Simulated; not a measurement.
# Al3BiO: what a guessed cell relaxes into, part 2 of 2

The task: take a trial cell of Al3BiO to zero force and stress.

DFT PBE, scalar-relativistic, plane waves, PAW. Earlier steps stand in the parts before.

## 4. Full relaxation

The end of the coarse run is made exact in the group found at a tolerance of 0.06 Å and reduced to its primitive cell.

File input.yaml:

```yaml
crystal:
  lattice:
    - [5.6939575932, 0.0, 0.0]
    - [0.0, 5.6939575932, 0.0]
    - [0.0, 0.0, 5.6939575932]
  atoms:
    - { symbol: Al, position: [0.0, 0.5, 0.5] }
    - { symbol: Al, position: [0.5, 0.0, 0.5] }
    - { symbol: Al, position: [0.5, 0.5, 0.0] }
    - { symbol: Bi, position: [0.5, 0.5, 0.5] }
    - { symbol: O, position: [0.0, 0.0, 0.0] }
basis:
  ecutwfc: 420
kpoints:
  mp_grid: { grid: [8, 8, 8] }
hamiltonian:
  xc: pbe
scf:
  occupations: { method: gaussian, width: 0.1 }
output:
  forces: true
  stress: true
  eigenvalues: true
relax:
  adjacent_minimum: "off"
  f_tol: 0.01
  max_steps: 80
  cell: { stress_tol: 0.05 }
```

Run with:

```
dft run input.yaml --threads 1 --pin off --max-ram 2560MiB --backend cpu --events-out ev --progress --plain --runs-dir out
```

Output:

```text
Warning: RAYON_NUM_THREADS=1 ignored (pool sized by the plan → 1); use --threads N
Engine: dft, x86_64-unknown-linux-gnu
Pseudopotentials: kind: paw
Pseudopotential: Al, paw, valence charge 3, recommended cutoff 420 eV (normal), Al.paw
Pseudopotential: Bi, paw, valence charge 15, recommended cutoff 420 eV (normal), Bi.paw
Pseudopotential: O, paw, valence charge 6, recommended cutoff 420 eV (normal), O.paw
Functional definition: PBE
  parameter kappa = 0.804
  parameter beta = 0.06672455060314922
  exchange = pbe_x(kappa = kappa, mu = beta*pi^2/3)
  correlation = pbe_c(beta = beta)
Crystal: 5 atoms, lattice volume = 184.605 Å³
Basis set: ecut = 420 eV, 3695 PW (Γ), exchange–correlation on 80×80×80 points (8 copies of the dense FFT grid, shifted against one another)
Bands: 20, of which v1, the nominal top of the filled ones, is band 15 counted from 1 (14 counted from 0)
Symmetry: 48 space group operations
Space group: Pm-3m (ITA 221), of the structure as read, at distance tolerance 5.7e-5 Å
k-points: 35 of 512
Non-local potential: Al, projectors of the file, l = 0: 2, l = 1: 2, l = 2: 1
Non-local potential: Bi, projectors of the file, l = 0: 2, l = 1: 2, l = 2: 2, l = 3: 2
Non-local potential: O, projectors of the file, l = 0: 2, l = 1: 2, l = 2: 1
PAW form: soft (Blöchl's): semilocal exchange-correlation on the pseudo side does not see the compensation charge
PAW one-centre angular grid: Al, 110 points (default); XC on 64 Gauss nodes
PAW one-centre angular grid: Bi, 590 points (default); XC on 64 Gauss nodes
PAW one-centre angular grid: O, 110 points (default); XC on 64 Gauss nodes
Initial density: superposition of atomic densities (neutral atoms: chi_scale 0, normalization atom), corrected by the library's trained network
Initial wavefunctions: pseudopotential atomic-orbital guess
Functional: x = pbe(κ = 0.804, μ = 0.2195149727645171), c = pbe(β = 0.06672455060314922)
SCF iter   1: F=—  HF=-14567.457090 eV  |F-HF|=—  |Δ(HF+E_count)|=         —  Δρ=1.56e-2  dr2=9.13e-1  ethr=1.77e-3  ⟨swp⟩=8.4  Hψ=4232  notcnv=0
preconditioner: auto → Kerker (q_TF=auto, 2.015 Å⁻¹)  [metal: Δε(μ)=0.093 eV  Ē_g=3.838 eV  σ=0.100 eV  W_gap=0.43  n_scr=26 (ndim 8)  ℏωp=10.9 eV  f_vac=0.002  D(μ)=1.00/eV (n_scr^D=0)]
SCF iter   2: F=—  HF=-14567.403520 eV  |F-HF|=—  |Δ(HF+E_count)|=   5.36e-2  Δρ=5.31e-3  dr2=1.30e-1  ethr=1.77e-3  ⟨swp⟩=1.0  Hψ=981  notcnv=0
SCF iter   3: F=—  HF=-14567.391449 eV  |F-HF|=—  |Δ(HF+E_count)|=   1.21e-2  Δρ=1.36e-3  dr2=4.68e-3  ethr=4.34e-4  ⟨swp⟩=1.1  Hψ=682  notcnv=0  defer=1
SCF iter   4: F=—  HF=-14567.391106 eV  |F-HF|=—  |Δ(HF+E_count)|=   3.43e-4  Δρ=4.27e-4  dr2=1.03e-3  ethr=1.56e-5  ⟨swp⟩=2.1  Hψ=944  notcnv=0  defer=1
SCF iter   5: F=—  HF=-14567.391085 eV  |F-HF|=—  |Δ(HF+E_count)|=   2.17e-5  Δρ=1.13e-4  dr2=7.54e-5  ethr=3.43e-6  ⟨swp⟩=1.1  Hψ=692  notcnv=0  defer=1
SCF iter   6: F=—  HF=-14567.391101 eV  |F-HF|=—  |Δ(HF+E_count)|=   1.66e-5  Δρ=5.68e-5  dr2=1.31e-5  ethr=2.51e-7  ⟨swp⟩=2.1  Hψ=1057  notcnv=0  defer=8
SCF iter   7: F=—  HF=-14567.391102 eV  |F-HF|=—  |Δ(HF+E_count)|=   5.85e-7  Δρ=2.12e-5  dr2=1.72e-6  ethr=4.38e-8  ⟨swp⟩=2.2  Hψ=1042  notcnv=0  defer=8
SCF iter   8: F=—  HF=-14567.391102 eV  |F-HF|=—  |Δ(HF+E_count)|=   3.72e-7  Δρ=1.07e-5  dr2=4.34e-7  ethr=5.75e-9  ⟨swp⟩=2.0  Hψ=821  notcnv=0  defer=8
SCF iter   9: F=-14567.391102 eV  HF=-14567.391102 eV  |F-HF|=4.34e-9  |Δ(HF+E_count)|=   1.56e-8  Δρ=1.77e-6  dr2=1.49e-8  ethr=3.33e-10  ⟨swp⟩=7.4  Hψ=3112  notcnv=0
SCF 1 converged in 9 iterations: F = -14567.391102 eV  dr2 = 1.49e-8
relax step   1: F+E_penalty+E_count = -14567.39110233 eV  Δ(F+E_penalty+E_count) = +0.000e0 eV  max|allowed force component| = 1.349e-28 eV/Å  Δτ_max = 0.0000 Å  P = -1.399 GPa  Ω = 184.605 Å³  (9 SCF iters, dr2 threshold 1.00e-7 eV, accepted)
Crystal: 5 atoms, lattice volume = 176.217 Å³
Basis set: ecut = 420 eV, 3407 PW (Γ), exchange–correlation on 80×80×80 points (8 copies of the dense FFT grid, shifted against one another)
Initial density: handed on by an earlier stage of this run
Initial wavefunctions: those handed on with the density
iter 1 solved again at ethr=1.33e-3 eV; its pass at ethr=3.10e-3 eV (dr2=3.99e-1 eV) is discarded
SCF iter   1: F=—  HF=-14567.464571 eV  |F-HF|=—  |Δ(HF+E_count)|=         —  Δρ=1.10e-2  dr2=3.99e-1  ethr=1.33e-3  ⟨swp⟩=1.0  Hψ=4569  notcnv=0
preconditioner: auto → Resta (q_TF=auto, 2.031 Å⁻¹)  ε∞=9.5  [insulator: Δε(μ)=0.106 eV  Ē_g=3.848 eV  σ=0.100 eV  W_gap=0.53  n_scr=26 (ndim 8)  ℏωp=11.2 eV  f_vac=0.000  D(μ)=2.34/eV (n_scr^D=6)  ε∞_Penn≈9.5]
SCF iter   2: F=—  HF=-14567.447730 eV  |F-HF|=—  |Δ(HF+E_count)|=   1.68e-2  Δρ=4.81e-3  dr2=7.67e-2  ethr=1.33e-3  ⟨swp⟩=1.0  Hψ=700  notcnv=0
SCF iter   3: F=—  HF=-14567.443413 eV  |F-HF|=—  |Δ(HF+E_count)|=   4.32e-3  Δρ=5.43e-4  dr2=1.03e-3  ethr=2.56e-4  ⟨swp⟩=1.0  Hψ=700  notcnv=0
SCF iter   4: F=—  HF=-14567.443582 eV  |F-HF|=—  |Δ(HF+E_count)|=   1.69e-4  Δρ=3.12e-4  dr2=3.33e-4  ethr=3.45e-6  ⟨swp⟩=2.1  Hψ=962  notcnv=0
SCF iter   5: F=—  HF=-14567.443601 eV  |F-HF|=—  |Δ(HF+E_count)|=   1.87e-5  Δρ=8.79e-5  dr2=2.56e-5  ethr=1.11e-6  ⟨swp⟩=1.4  Hψ=837  notcnv=0
SCF iter   6: F=—  HF=-14567.443602 eV  |F-HF|=—  |Δ(HF+E_count)|=   6.48e-7  Δρ=1.19e-5  dr2=8.98e-7  ethr=8.52e-8  ⟨swp⟩=1.6  Hψ=843  notcnv=0
SCF iter   7: F=-14567.443602 eV  HF=-14567.443602 eV  |F-HF|=4.79e-8  |Δ(HF+E_count)|=   2.45e-7  Δρ=4.43e-6  dr2=8.58e-8  ethr=1.67e-9  ⟨swp⟩=6.8  Hψ=3316  notcnv=0
SCF 2 converged in 7 iterations: F = -14567.443602 eV  dr2 = 8.58e-8
relax step   2: F+E_penalty+E_count = -14567.44360191 eV  Δ(F+E_penalty+E_count) = -5.250e-2 eV  max|allowed force component| = 2.717e-29 eV/Å  Δτ_max = 0.0000 Å  P = -0.405 GPa  Ω = 176.217 Å³  energy of the carried Pulay correction = +4.248e-3 eV  (7 SCF iters, dr2 threshold 5.00e-7 eV, accepted)
Crystal: 5 atoms, lattice volume = 173.014 Å³
iter 1 solved again at ethr=1.96e-4 eV; its pass at ethr=3.10e-3 eV (dr2=5.88e-2 eV) is discarded
SCF iter   1: F=—  HF=-14567.452356 eV  |F-HF|=—  |Δ(HF+E_count)|=         —  Δρ=4.27e-3  dr2=5.87e-2  ethr=1.96e-4  ⟨swp⟩=1.0  Hψ=4528  notcnv=0
preconditioner: auto → Resta (q_TF=auto, 2.037 Å⁻¹)  ε∞=9.4  [insulator: Δε(μ)=0.136 eV  Ē_g=3.899 eV  σ=0.100 eV  W_gap=0.58  n_scr=26 (ndim 8)  ℏωp=11.3 eV  f_vac=0.000  D(μ)=1.76/eV (n_scr^D=6)  ε∞_Penn≈9.4]
SCF iter   2: F=—  HF=-14567.449619 eV  |F-HF|=—  |Δ(HF+E_count)|=   2.74e-3  Δρ=1.81e-3  dr2=1.09e-2  ethr=1.96e-4  ⟨swp⟩=1.0  Hψ=700  notcnv=0
SCF iter   3: F=—  HF=-14567.448954 eV  |F-HF|=—  |Δ(HF+E_count)|=   6.65e-4  Δρ=1.62e-4  dr2=1.06e-4  ethr=3.63e-5  ⟨swp⟩=1.0  Hψ=701  notcnv=0
SCF iter   4: F=—  HF=-14567.448986 eV  |F-HF|=—  |Δ(HF+E_count)|=   3.11e-5  Δρ=7.10e-5  dr2=1.71e-5  ethr=3.52e-7  ⟨swp⟩=2.0  Hψ=978  notcnv=0
SCF iter   5: F=—  HF=-14567.448987 eV  |F-HF|=—  |Δ(HF+E_count)|=   1.05e-6  Δρ=1.76e-5  dr2=1.00e-6  ethr=5.69e-8  ⟨swp⟩=2.7  Hψ=1197  notcnv=0
SCF iter   6: F=-14567.448987 eV  HF=-14567.448987 eV  |F-HF|=1.74e-8  |Δ(HF+E_count)|=   4.08e-7  Δρ=4.91e-6  dr2=1.18e-7  ethr=1.37e-9  ⟨swp⟩=6.7  Hψ=3259  notcnv=0
SCF 3 converged in 6 iterations: F = -14567.448987 eV  dr2 = 1.18e-7
relax step   3: F+E_penalty+E_count = -14567.44898699 eV  Δ(F+E_penalty+E_count) = -5.385e-3 eV  max|allowed force component| = 2.021e-29 eV/Å  Δτ_max = 0.0000 Å  P = +0.040 GPa  Ω = 173.014 Å³  energy of the carried Pulay correction = +5.923e-3 eV  (6 SCF iters, dr2 threshold 4.10e-7 eV, accepted)
Initial wavefunctions: pseudopotential atomic-orbital guess (no wavefunctions were taken with the density)
iter 1 solved again at ethr=3.80e-6 eV; its pass at ethr=3.10e-3 eV (dr2=1.14e-3 eV) is discarded
SCF iter   1: F=—  HF=-14567.444625 eV  |F-HF|=—  |Δ(HF+E_count)|=         —  Δρ=1.66e-4  dr2=1.42e-5  ethr=3.80e-6  ⟨swp⟩=2.7  Hψ=5907  notcnv=0
eigensolver tolerance schedule: the retry pair's looser diagonalisation over-reported the residual by 79.55 of it (diagonalisation noise at 0.11 of the residual, at the tolerance the schedule requests for it); recorded, not acted on — ethr = c·dr2/N_el stays at c = 1.0e-1
preconditioner: auto → Resta (q_TF=auto, 2.037 Å⁻¹)  ε∞=9.4  [insulator: Δε(μ)=0.150 eV  Ē_g=3.907 eV  σ=0.100 eV  W_gap=0.57  n_scr=26 (ndim 8)  ℏωp=11.3 eV  f_vac=0.000  D(μ)=1.50/eV (n_scr^D=6)  ε∞_Penn≈9.4]
SCF iter   2: F=—  HF=-14567.444643 eV  |F-HF|=—  |Δ(HF+E_count)|=   1.89e-5  Δρ=7.89e-5  dr2=2.87e-6  ethr=4.72e-8  ⟨swp⟩=2.3  Hψ=1033  notcnv=0
SCF iter   3: F=—  HF=-14567.444657 eV  |F-HF|=—  |Δ(HF+E_count)|=   1.35e-5  Δρ=6.35e-6  dr2=2.98e-8  ethr=9.55e-9  ⟨swp⟩=2.0  Hψ=1047  notcnv=0
SCF iter   4: F=—  HF=-14567.444657 eV  |F-HF|=—  |Δ(HF+E_count)|=   6.60e-8  Δρ=7.50e-7  dr2=3.29e-9  ethr=9.94e-11  ⟨swp⟩=2.0  Hψ=1081  notcnv=0
SCF iter   5: F=—  HF=-14567.444657 eV  |F-HF|=—  |Δ(HF+E_count)|=   1.79e-9  Δρ=3.74e-7  dr2=5.07e-10  ethr=1.10e-11  ⟨swp⟩=2.4  Hψ=1183  notcnv=0
SCF iter   6: F=—  HF=-14567.444657 eV  |F-HF|=—  |Δ(HF+E_count)|=  5.49e-10  Δρ=1.31e-7  dr2=6.12e-11  ethr=1.69e-12  ⟨swp⟩=2.0  Hψ=978  notcnv=0
SCF iter   7: F=-14567.444657 eV  HF=-14567.444657 eV  |F-HF|=0.00e0  |Δ(HF+E_count)|=  3.82e-11  Δρ=2.28e-8  dr2=7.29e-13  ethr=1.00e-12  ⟨swp⟩=5.8  Hψ=2797  notcnv=0
SCF 4 converged in 7 iterations: F = -14567.444657 eV  dr2 = 7.29e-13
relax step   4: F+E_penalty+E_count = -14567.44465703 eV  Δ(F+E_penalty+E_count) = +4.330e-3 eV  max|allowed force component| = 3.034e-29 eV/Å  Δτ_max = 0.0000 Å  P = -0.001 GPa  Ω = 173.014 Å³  stress off target by 8.73e-4 GPa  SCF on the basis re-selected at this cell (its energy is not comparable with the rows above)  (7 SCF iters)
basis re-selected at this cell: Δ(F+E_penalty+E_count) = +4.330e-3 eV, ΔP = -0.041 GPa vs the last step (what re-selecting the basis moved, of the pressure what is left beyond the Pulay correction that the steps carried, after the strain that the cell walked since its last selection, with what the two solves' SCF thresholds leave and, on support functions, any second-order correction that the steps lacked; it is no measure of the basis error at this ecutwfc). This SCF's stress stands 8.73e-4 GPa from its target on what of the cell is left free (relax.cell.stress_tol is 5.00e-2 GPa) and its largest allowed force component is 3.03e-29 eV/Å (relax.f_tol is 1.00e-2 eV/Å): within both
SCF converged after 7 iterations
Free energy (F): -14567.444657 eV
Harris-Foulkes:  -14567.444657 eV  (|F-HF|=0.00e0)
Internal energy: -14567.437160 eV  (E = F + TS)
E sigma→0 (E₀):  -14567.440909 eV
Entropy (-TS):   -0.007497 eV (-1.499 meV/atom)
Fermi energy:    2.548524 eV
--- Per-component energies (eV) ---
  E_band       = -247.458168
  E_kinetic    = 523.210079
  E_local      = -2789.944623  (includes V_loc(G=0)·N_el)
  E_nonlocal   = 642.684336
  E_hartree    = 1008.032108
  E_xc         = -332.848345
  E_vxc        = -309.676369  (∫ρ·V_xc dr)
  E_paw        = -12220.834266  (= ΣΔE_a)
  E_vpaw       = -329.797577  (= ΣTr[D̂ρ^β])
  E_aug_tail   = 0.001791  (compensation charges beyond the density's cutoff)
  E_ewald      = -1397.738240
  E_smearing   = -0.007497  (= −TS)
  E_closure    = -0.000000  (closes the sum)
  Σ components = -14567.444657   (vs F -14567.444657, Δ=0.00e0)
--- Forces (eV/Å), atoms counted from 1 ---
  atom   1  Al     0.00000000     0.00000000    -0.00000000
  atom   2  Al    -0.00000000    -0.00000000     0.00000000
  atom   3  Al    -0.00000000     0.00000000     0.00000000
  atom   4  Bi     0.00000000     0.00000000     0.00000000
  atom   5  O      0.00000000    -0.00000000    -0.00000000
  max |Σ_I F_I| component: 3.76e-29 eV/Å
--- Stress (GPa, compression-positive) ---
       -0.000873       0.000000      -0.000000
        0.000000      -0.000873      -0.000000
       -0.000000      -0.000000      -0.000873
  P = ⅓ Tr σ = -0.0009 GPa (-0.009 kbar)
--- Band table (eV; the first three rows and the last of 35) ---
  k-point 0: bands = ["-20.5943", "-20.5943", "-20.5241", "-20.5241", "-20.5241", "-12.2962", "-9.5523", "-1.2067", "-1.2067", "-1.2067", "-0.6034", "-0.6034", "-0.5546", "2.1844", "2.1844", "2.1844", "5.0224", "5.0224", "5.0224", "5.3649"]
  k-point 1: bands = ["-20.5943", "-20.5938", "-20.5241", "-20.5241", "-20.5241", "-12.2958", "-9.5371", "-1.9416", "-1.1847", "-1.1847", "-0.5885", "-0.5729", "0.3501", "2.1714", "2.1714", "2.2250", "4.8156", "4.8156", "4.8498", "5.1701"]
  k-point 2: bands = ["-20.5942", "-20.5928", "-20.5241", "-20.5241", "-20.5241", "-12.2950", "-9.4996", "-2.6815", "-1.1296", "-1.1296", "-0.5784", "-0.5516", "1.6633", "2.1322", "2.1322", "2.3741", "4.3973", "4.3973", "4.5050", "4.7622"]
  k-point 34: bands = ["-20.5898", "-20.5898", "-20.5243", "-20.5243", "-20.5243", "-12.2910", "-9.2170", "-3.0966", "-3.0966", "-3.0966", "1.3102", "1.3102", "1.3102", "3.1792", "3.1792", "3.1792", "5.0135", "5.0135", "5.0135", "5.3544"]
--- Relaxed structure (3 steps of the walk, 3 accepted, 1 SCFs on fresh bases) ---
  F+E_penalty+E_count = -14567.44465703 eV   max|allowed force component| = 3.034e-29 eV/Å   (the final SCF, on the basis selected at the relaxed cell)
  cell:  # Å, volume = 173.0139 Å³
    - [5.572204156724581, -5.617295671129438e-34, 1.2839532962581572e-34]
    - [-5.617295671129438e-34, 5.572204156724581, 0.0]
    - [1.2839532962581572e-34, 0.0, 5.572204156724581]
  atoms:
    - { symbol: Al, position: [-1.5502712769877124e-36, 0.5, 0.5] }
    - { symbol: Al, position: [0.5, -5.9896844809763945e-37, 0.5] }
    - { symbol: Al, position: [0.5, 0.5, 1.0570031438616777e-37] }
    - { symbol: Bi, position: [0.5, 0.5, 0.5] }
    - { symbol: O, position: [-1.5502712770287286e-36, 1.0570031436059726e-37, -7.046687625402781e-38] }
```

Wall time 44 s (1 thread of Intel Xeon at 2.70GHz, shared host); peak memory 0.49 GiB.

Step by step:

```
step  energy from step 1 (eV/cell)  largest force component (eV/Å)  pressure (GPa)  volume (Å³)
   1                        0.0000                          0.0000           -1.40       184.60
   2                       -0.0525                          0.0000           -0.41       176.22
   3                       -0.0579                          0.0000            0.04       173.01
   4                       -0.0536                          0.0000            0.00       173.01
```

Step 1 is the start. Step 4 repeats the geometry before it on a plane-wave basis chosen anew for that cell, so its energy need not be comparable with the rows above.

|  | before | after | change |
| --- | --- | --- | --- |
| a (Å) | 5.694 | 5.572 | -2.1 % |
| b (Å) | 5.694 | 5.572 | -2.1 % |
| c (Å) | 5.694 | 5.572 | -2.1 % |
| volume (Å³/atom) | 36.92 | 34.60 | -6.3 % |
| shortest distance (Å) | 2.847 | 2.786 | -2.1 % |
| space group (0.01 Å) | Pm-3m | Pm-3m | same |

The run keeps the 48 symmetry operations of the start, so it could not have lowered the symmetry.

## 5. Changing settings: n_extra_bands 16

File input.yaml:

```yaml
crystal:
  lattice:
    - [5.5722041567, 0.0, 0.0]
    - [0.0, 5.5722041567, 0.0]
    - [0.0, 0.0, 5.5722041567]
  atoms:
    - { symbol: Al, position: [0.0, 0.5, 0.5] }
    - { symbol: Al, position: [0.5, 0.0, 0.5] }
    - { symbol: Al, position: [0.5, 0.5, 0.0] }
    - { symbol: Bi, position: [0.5, 0.5, 0.5] }
    - { symbol: O, position: [0.0, 0.0, 0.0] }
basis:
  ecutwfc: 420
kpoints:
  mp_grid: { grid: [8, 8, 8] }
hamiltonian:
  xc: pbe
scf:
  occupations: { method: gaussian, width: 0.1 }
  n_extra_bands: 16
output:
  forces: true
  eigenvalues: true
  stress: true
```

Run with:

```
dft run input.yaml --threads 1 --pin off --max-ram 2560MiB --backend cpu --events-out ev --progress --plain --runs-dir out
```

Output, cut to the lines that bear on the results:

```text
Warning: RAYON_NUM_THREADS=1 ignored (pool sized by the plan → 1); use --threads N
scf.n_extra_bands = 16 over 15 filled bands (N_el = 30.0): the run solves 31 bands
[...]
[... 5 set-up lines as earlier in the session ...]
[...]
Crystal: 5 atoms, lattice volume = 173.014 Å³
Basis set: ecut = 420 eV, 3407 PW (Γ), exchange–correlation on 80×80×80 points (8 copies of the dense FFT grid, shifted against one another)
Bands: 31, of which v1, the nominal top of the filled ones, is band 15 counted from 1 (14 counted from 0)
[... 1 set-up line as earlier in the session ...]
Space group: Pm-3m (ITA 221), of the structure as read, at distance tolerance 5.6e-5 Å
[...]
SCF iter   7: F=-14567.444657 eV  HF=-14567.444657 eV  |F-HF|=6.00e-11  |Δ(HF+E_count)|=   7.69e-8  Δρ=1.59e-6  dr2=6.63e-9  ethr=3.33e-10  ⟨swp⟩=12.9  Hψ=6923  notcnv=0
[...]
SCF converged after 7 iterations
Free energy (F): -14567.444657 eV
[...]
E sigma→0 (E₀):  -14567.440908 eV
Entropy (-TS):   -0.007497 eV (-1.499 meV/atom)
Fermi energy:    2.548544 eV
[...]
--- Forces (eV/Å), atoms counted from 1 ---
  atom   1  Al     0.00000000    -0.00000000     0.00000000
  atom   2  Al    -0.00000000    -0.00000000     0.00000000
  atom   3  Al     0.00000000     0.00000000     0.00000000
  atom   4  Bi     0.00000000     0.00000000    -0.00000000
  atom   5  O     -0.00000000     0.00000000    -0.00000000
[...]
--- Stress (GPa, compression-positive) ---
       -0.000890      -0.000000      -0.000000
       -0.000000      -0.000890       0.000000
       -0.000000       0.000000      -0.000890
  P = ⅓ Tr σ = -0.0009 GPa (-0.009 kbar)
--- Band table (eV; the first three rows and the last of 35) ---
[...]
```

Wall time 12 s (1 thread of Intel Xeon at 2.70GHz, shared host); peak memory 0.49 GiB.

| run | ending | energy change | pressure (GPa) | gap (eV) | force (eV/Å) | cycles | time |
| --- | --- | --- | --- | --- | --- | --- | --- |
| step 4 | converged | 0 | 0.0 | 0.00 | 0.00 | - | 44 s |
| variant | converged | 0.0 meV/atom | 0.0 | 0.00 | 0.00 | 7 | 12 s |

Same state: the changed band count leaves the energy within 0.5 meV/atom.

## 6. Relaxation repeated from the relaxed cell

Changes to input.yaml since step 4:

```diff
@@ -2,5 +2,5 @@
   lattice:
-    - [5.6939575932, 0.0, 0.0]
-    - [0.0, 5.6939575932, 0.0]
-    - [0.0, 0.0, 5.6939575932]
+    - [5.5722041567, 0.0, 0.0]
+    - [0.0, 5.5722041567, 0.0]
+    - [0.0, 0.0, 5.5722041567]
   atoms:
```

Run with:

```
dft run input.yaml --threads 1 --pin off --max-ram 2560MiB --backend cpu --events-out ev --progress --plain --runs-dir out
```

Output, cut to the lines that bear on the results:

```text
Warning: RAYON_NUM_THREADS=1 ignored (pool sized by the plan → 1); use --threads N
[...]
[... 5 set-up lines as earlier in the session ...]
[...]
Crystal: 5 atoms, lattice volume = 173.014 Å³
Basis set: ecut = 420 eV, 3407 PW (Γ), exchange–correlation on 80×80×80 points (8 copies of the dense FFT grid, shifted against one another)
Bands: 20, of which v1, the nominal top of the filled ones, is band 15 counted from 1 (14 counted from 0)
[... 2 set-up lines as earlier in the session ...]
k-points: 35 of 512
[...]
       -0.000874      -0.000000      -0.000000
       -0.000000      -0.000874       0.000000
       -0.000000       0.000000      -0.000874
  P = ⅓ Tr σ = -0.0009 GPa (-0.009 kbar)
--- Band table (eV; the first three rows and the last of 35) ---
  k-point 0: bands = ["-20.5943", "-20.5943", "-20.5241", "-20.5241", "-20.5241", "-12.2962", "-9.5523", "-1.2067", "-1.2067", "-1.2067", "-0.6034", "-0.6034", "-0.5546", "2.1844", "2.1844", "2.1844", "5.0224", "5.0224", "5.0224", "5.3649"]
[...]
--- Relaxed structure (1 steps of the walk, 1 accepted, 1 SCFs on fresh bases) ---
  F+E_penalty+E_count = -14567.44465703 eV   max|allowed force component| = 8.718e-29 eV/Å   (the final SCF, on the basis selected at the relaxed cell)
  cell:  # Å, volume = 173.0139 Å³
    - [5.5722041567, 0.0, 0.0]
    - [0.0, 5.5722041567, 0.0]
    - [0.0, 0.0, 5.5722041567]
  atoms:
    - { symbol: Al, position: [0.0, 0.5, 0.5] }
    - { symbol: Al, position: [0.5, 0.0, 0.5] }
    - { symbol: Al, position: [0.5, 0.5, 0.0] }
    - { symbol: Bi, position: [0.5, 0.5, 0.5] }
    - { symbol: O, position: [0.0, 0.0, 0.0] }
```

Wall time 26 s (1 thread of Intel Xeon at 2.70GHz, shared host); peak memory 0.48 GiB.

Step by step:

```csv
step,E - E(step 1) (eV/cell),largest force component (eV/Å),pressure (GPa),volume (Å³)
1,0.0000,0.0000,0.00,173.01
2,0.0000,0.0000,0.00,173.01
```

Step 1 is the start. Step 2 repeats the geometry before it on a plane-wave basis chosen anew for that cell, so its energy need not be comparable with the rows above.

|  | before | after | change |
| --- | --- | --- | --- |
| a (Å) | 5.572 | 5.572 | 0.0 % |
| b (Å) | 5.572 | 5.572 | 0.0 % |
| c (Å) | 5.572 | 5.572 | 0.0 % |
| volume (Å³/atom) | 34.60 | 34.60 | 0.0 % |
| shortest distance (Å) | 2.786 | 2.786 | 0.0 % |
| space group (0.01 Å) | Pm-3m | Pm-3m | same |

The run keeps the 48 symmetry operations of the start, so it could not have lowered the symmetry.

## 7. Outcome

This closing draws on all 2 parts. Changes of volume or cell count from the first structure of part 1.

```
                                                              quantity                                                                      value
                                symmetry at the end (tolerance 0.05 Å)                                                space group Pm-3m (No. 221)
                                                     conventional cell  a = 5.572 Å, b = 5.572 Å, c = 5.572 Å, α = 90.00°, β = 90.00°, γ = 90.00°
                                                                volume                                                              34.60 Å³/atom
energy over the elements (uncorrected; H, N, O, F and Cl as molecules)                                                              +1.32 eV/atom
                                                       gap on the mesh                                                               none (metal)
```

What this shows: The space group Pm-3m (No. 221) is kept, and the volume per atom grows by 122.7 % from the first guess. The formation energy is positive, so the separate elements lie lower. No finished test with a distortion of lower symmetry is shown, so the end may be a saddle point. Spin-orbit coupling is left out for Bi.
